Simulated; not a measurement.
**The Ru atom under PBE: a free atom in a box**

A free ruthenium atom, as needed for binding energies. It is solved at Γ with spin polarisation and no symmetry, from 2 unpaired electrons. The moment is free to change.

Method: DFT PBE, plane waves (420 eV) with PAW, scalar-relativistic.

## Step 1: The system in its box

The box measures 14.0 × 14.4 × 14.8 Å; its three sides differ, so that it imposes no cubic symmetry.

As a file:

```
CELL_PARAMETERS angstrom
14.00000 0.00000 0.00000
0.00000 14.40000 0.00000
0.00000 0.00000 14.80000
ATOMIC_POSITIONS crystal
Ru 0.50000 0.50000 0.50000
```

## Step 2: From a moment of 2 μB

The input, input.yaml:

```yaml
crystal:
  lattice:
    - [14.0, 0.0, 0.0]
    - [0.0, 14.4, 0.0]
    - [0.0, 0.0, 14.8]
  atoms:
    - { symbol: Ru, position: [0.5, 0.5, 0.5], spin: 2.0 }
  symmetry: { detect: false, time_reversal: true }
hamiltonian:
  xc: pbe
  pseudopotentials:
    kind: paw
    paw:
      Ru: "pseudopotentials/Ru.paw"
basis:
  ecutwfc: 420
  fft_grid_basis: typed
kpoints:
  mp_grid: { grid: [1, 1, 1], shift: [0, 0, 0] }
magnetization:
  spin_polarized: true
scf:
  occupations: { method: fermi_dirac, width: 0.01 }
```

Launch:

```
dft run input.yaml --threads 4 --pin off --max-ram 8192MiB --backend cpu --events-out ev --progress --plain --runs-dir out
```

Output, shortened:

```text
Warning: RAYON_NUM_THREADS=4 ignored (pool sized by the plan → 4); use --threads N
[...]
Pseudopotentials: kind: paw
Pseudopotential: Ru, paw, valence charge 16, recommended cutoff 420 eV (normal), <dir>
Functional definition: PBE
[...]
Crystal: 1 atoms, lattice volume = 2983.680 Å³
Basis set: ecut = 420 eV, 58327 PW (Γ)
Bands: 13, of which v1, the nominal top of the filled ones, is band 8 counted from 1 (7 counted from 0)
Symmetry: 1 space group operations
k-points: 1
[...]
Starting moments: Σ|m| = 2 μB on 1 of 1 site
[...]
SCF iter   1: F=—  HF=-5871.235890 eV  |F-HF|=—  |Δ(HF+E_count)|=         —  Δρ=4.63e-3 (↑4.63e-3 ↓4.38e-3)  dr2=4.82e-3  dr2_m=5.54e-1  M=4.000 μB ∫|m|=4.001 μB  β_m=0.30  ethr=2.81e-5  ⟨swp⟩=2.5  Hψ=221  notcnv=0
[...]
spin=Collinear: Resta preconditioning applied to the charge; magnetization (m = ρ↑ − ρ↓) channel mixes plain (no charge-response kernel on spin).
[...]
SCF iter   9: F=-5871.928920 eV  HF=-5871.928920 eV  |F-HF|=2.22e-10  |Δ(HF+E_count)|=   4.01e-8  Δρ=4.57e-7 (↑1.95e-7 ↓4.57e-7)  dr2=3.34e-9  dr2_m=1.74e-9  M=4.000 μB ∫|m|=4.009 μB  ethr=6.25e-10  ⟨swp⟩=1.5  Hψ=73  notcnv=0
[...]
iteration 9: the least curvature of the free energy that was read at this close is 0.001 (0.094 in the run's own bands): near zero (its residual is 0.001), and the free energy falls along no way that was tried (none was if the reading's last walks met no value under 0.05)
SCF converged after 9 iterations
Magnetization: 4.0000 μB (10.0000 up, 6.0000 down)
Absolute magnetization: 4.0073 μB (∫|ρ↑−ρ↓|, with the PAW one-centre terms)
Spin contamination: 0.0014 ħ² per cell (⟨S²⟩ above its minimum at these occupations)
Per-site moments (μB) at R_I (Å): [(3.999936193957738, 5.775)]
Free energy (F): -5871.928920 eV
[...]
E sigma→0 (E₀):  -5871.928920 eV
Fermi energy:    -3.679691 eV
[...]
--- Band table (eV) ---
  k-point 0 ↑: bands = ["-76.8183", "-46.9366", "-46.9365", "-46.9364", "-6.1242", "-6.1241", "-6.1241", "-5.3665", "-5.3665", "-4.5992", "-1.0402", "-1.0389", "-1.0373"]
[...]
```

It took 30 s on 4 threads of Arm Neoverse V1, shared host; peak memory 1.6 GiB.

## Step 3: What came out

| quantity | value |
| --- | --- |
| start 2: end moment | 4.00 μB |
| gap between levels | 0.83 eV |
| above hcp | 6.76 eV/atom |

Started at 2 μB, the atom ends with 4.00 μB. It lies 6.76 eV above the element's usual form at the same level (hcp, from a run of its own). If this is the atom's lowest state, that is the cohesive energy, without zero-point motion.

The gaps are Kohn-Sham values of a semilocal functional, not quasiparticle or optical gaps. Such gaps usually fall short of the measured ones.
